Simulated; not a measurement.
**FHOSn: energy of protonation at one site**

Aim: the energy of protonation at one site, for FHOSn, run from a script. SMILES: [OH][Sn][F].

All numbers are computed with an electronic-structure code, driven from Python. Level of theory: MP2/def2-SVP.

## (1) The system

Bond lengths: O1–Sn2 1.926 Å, Sn2–F3 1.911 Å, O1–H4 0.966 Å. Angles: O1–Sn2–F3 108.3°, Sn2–O1–H4 106.9°.

No structure file is read: the coordinates are typed or built in the script.

## (2) The code

The input, pa_fhosn.py:

```python
# -*- coding: utf-8 -*-
'''Proton affinity of FHOSn at one site.'''

import dft as az
from ase import Atoms
import numpy as np

config = {
    'basis': 'def2-SVP',
    'level': 'MP2',
    'net_charge': 1,
    'force_tol': 0.01,
}


def main():
    atoms = Atoms(['O', 'Sn', 'F', 'H'], positions=[
        (-0.4305, 0.8297, -0.4801),
        (0.0203, -0.8765, 0.2919),
        (1.7877, -0.7604, 1.0103),
        (-1.322, 0.7469, -0.8423),
    ])
    mol = az.Crystal.molecule_from_ase(atoms)

    setup = mol.calculation().basis(gaussian=config['basis']).correlation(config['level'])
    symbols = [site.symbol for site in mol.cartesian_sites]
    start = np.array([site.position_ang for site in mol.cartesian_sites], dtype=float)
    summary = setup.relax(force_tolerance=0.01).run(threads=1, backend='cpu').report
    end = np.array(summary['positions_ang'])

    # put the proton on the side away from the neighbours, slightly off axis
    away = sum((end[0] - end[j]) / np.linalg.norm(end[0] - end[j]) for j in [1, 3]) + np.array([0.15, 0.1, -0.2])
    proton = end[0] + 1.0 * away / np.linalg.norm(away)
    acid = az.Crystal.molecule()
    for symbol, place in zip(symbols, end):
        acid = acid.atom(symbol, place.tolist())
    acid = acid.atom('H', proton.tolist())
    protonated = (
        acid.calculation()
        .basis(gaussian=config['basis'])
        .correlation(config['level'])
        .charge(config['net_charge'])
        .relax(force_tolerance=config['force_tol'], max_steps=80)  # relax until the tolerances are met
    )
    after = protonated.run(threads=1, backend='cpu').report
    xyz = np.array(after['positions_ang'])
    reach = np.linalg.norm(xyz[:-1] - xyz[-1], axis=1)
    print(f'base {summary["free_energy_ev"]:.5f} eV, protonated {after["free_energy_ev"]:.5f} eV')
    print(f'the proton ends {reach.min():.3f} A from {symbols[reach.argmin()]}{reach.argmin()}')
    print(f'electronic proton affinity {96.485332 * (summary["free_energy_ev"] - after["free_energy_ev"]):.1f} kJ/mol')


if __name__ == '__main__':
    main()
```

## (3) What the engine is handed

The engine receives this input (first run):

```yaml
crystal:
  periodic: [false, false, false]
  atoms:
    - { symbol: O, position_ang: [-0.4305, 0.8297, -0.4801] }
    - { symbol: Sn, position_ang: [0.0203, -0.8765, 0.2919] }
    - { symbol: F, position_ang: [1.7877, -0.7604, 1.0103] }
    - { symbol: H, position_ang: [-1.322, 0.7469, -0.8423] }
basis:
  gaussian:
    orbitals: def2-SVP
correlation:
  method: mp2
relax:
  f_tol: 0.01
```

## (4) The run

Run with:

```bash
> python pa_fhosn.py
```

The program printed:

```text
base -10574.62045 eV, protonated -10584.12865 eV
the proton ends 0.974 A from O0
electronic proton affinity 917.4 kJ/mol
```

It took 32 s on 1 thread of Arm Neoverse V1, shared host; peak memory 0.21 GiB.

## (5) Inputs of later runs

The engine's inputs for the other runs:

Run 2, against run 1:

```diff
@@ -4,4 +4,5 @@
-    - { symbol: O, position_ang: [-0.4305, 0.8297, -0.4801] }
-    - { symbol: Sn, position_ang: [0.0203, -0.8765, 0.2919] }
-    - { symbol: F, position_ang: [1.7877, -0.7604, 1.0103] }
-    - { symbol: H, position_ang: [-1.322, 0.7469, -0.8423] }
+    - { symbol: O, position_ang: [-0.3832334892052255, 0.7556339041357054, -0.43814994784146905] }
+    - { symbol: Sn, position_ang: [-0.04923479637063345, -1.0549160746936639, 0.3214303890594676] }
+    - { symbol: F, position_ang: [1.7443458167897012, -0.606531645887153, 0.9408352749481378] }
+    - { symbol: H, position_ang: [-1.2563775312138423, 0.8455138164451117, -0.8443157161661365] }
+    - { symbol: H, position_ang: [0.3060591209165856, 1.4691245816252811, -0.563874848982521] }
@@ -10,0 +12 @@
+total_charge: 1.0
@@ -14,0 +17 @@
+  max_steps: 80
```

## (6) What the script built

Run 2 starts from these 5 atoms:

```xyz
5

O    -0.383    0.756   -0.438
Sn   -0.049   -1.055    0.321
F     1.744   -0.607    0.941
H    -1.256    0.846   -0.844
H     0.306    1.469   -0.564
```

A comment line of the script is reworded here; the code is as run.

## (7) Run by run

From the records of these 2 runs:

| run | system | energy (eV) | SCF cycles in all | CPU time (s) |
| --- | --- | --- | --- | --- |
| 1 | FHOSn | -10574.6204 | 107 | 14 |
| 2 | FH2OSn, charge +1 | -10584.1286 | 119 | 18 |

Totals carry meaning only in balanced differences at one level of theory.

## (8) The relaxation of run 1, step by step

Relaxation path:

```csv
step,energy from step 1 (eV),largest force component (eV/Å)
1,0.0000,2.4810
2,-0.2153,0.7126
3,-0.2319,0.1199
4,-0.2339,0.0471
5,-0.2339,0.0564
6,-0.2340,0.0285
7,-0.2344,0.0059
```

Step 1 is the start. Step 5 was tried and not accepted.

Before: Bond lengths: O1–Sn2 1.926 Å, Sn2–F3 1.911 Å, O1–H4 0.966 Å. Angles: O1–Sn2–F3 108.3°, Sn2–O1–H4 106.9°.

After: Bond lengths: O1–Sn2 1.992 Å, Sn2–F3 1.950 Å, O1–H4 0.967 Å. Angles: O1–Sn2–F3 93.8°, Sn2–O1–H4 113.3°.

## (9) How the relaxation of run 2 went

Relaxation path:

| step | energy from step 1 (eV) | largest force component (eV/Å) |
| --- | --- | --- |
| 1 | 0.0000 | 3.8973 |
| 2 | -0.5889 | 0.8533 |
| 3 | -0.6296 | 0.8931 |
| 4 | -0.7156 | 0.6494 |
| 5 | -0.7247 | 0.1580 |
| 6 | -0.7279 | 0.0592 |
| 7 | -0.7287 | 0.0233 |
| 8 | -0.7288 | 0.0074 |

Step 1 is the start.

Before: Bond lengths: O1–Sn2 1.992 Å, Sn2–F3 1.950 Å, O1–H4 0.967 Å, O1–H5 1.000 Å. Angles: O1–Sn2–F3 93.8°, Sn2–O1–H4 113.3°, Sn2–O1–H5 125.5°, H4–O1–H5 120.2°.

After: Bond lengths: O1–Sn2 2.280 Å, Sn2–F3 1.924 Å, O1–H4 0.971 Å, O1–H5 0.974 Å. Angles: O1–Sn2–F3 78.9°, Sn2–O1–H4 135.6°, Sn2–O1–H5 116.3°, H4–O1–H5 108.1°.

## (10) What came out

| quantity | value |
| --- | --- |
| electronic proton affinity | 917.4 kJ/mol |
| runs compared | 2 |
| moves of the relaxation of run 1 | 5 |
| energy gained in run 1 | 0.234 eV |
| last largest force component of run 1 | 0.0059 eV/Å |
| moves of the relaxation of run 2 | 7 |
| energy gained in run 2 | 0.729 eV |
| last largest force component of run 2 | 0.0074 eV/Å |

Run 1: After 5 moves the largest shift is 0.194 Å, of atom 2 (Sn). Run 2: The relaxation took 7 moves; the largest shift is 0.319 Å, of atom 2 (Sn). Reading the output:
- The proton is put on one chosen atom, which needn't be the most basic site, so the molecule's proton affinity can be higher; the ends are stationary points, not checked by frequencies, and zero-point and thermal terms count only where printed.
- def2 sets replace the cores of elements past krypton by effective core potentials.
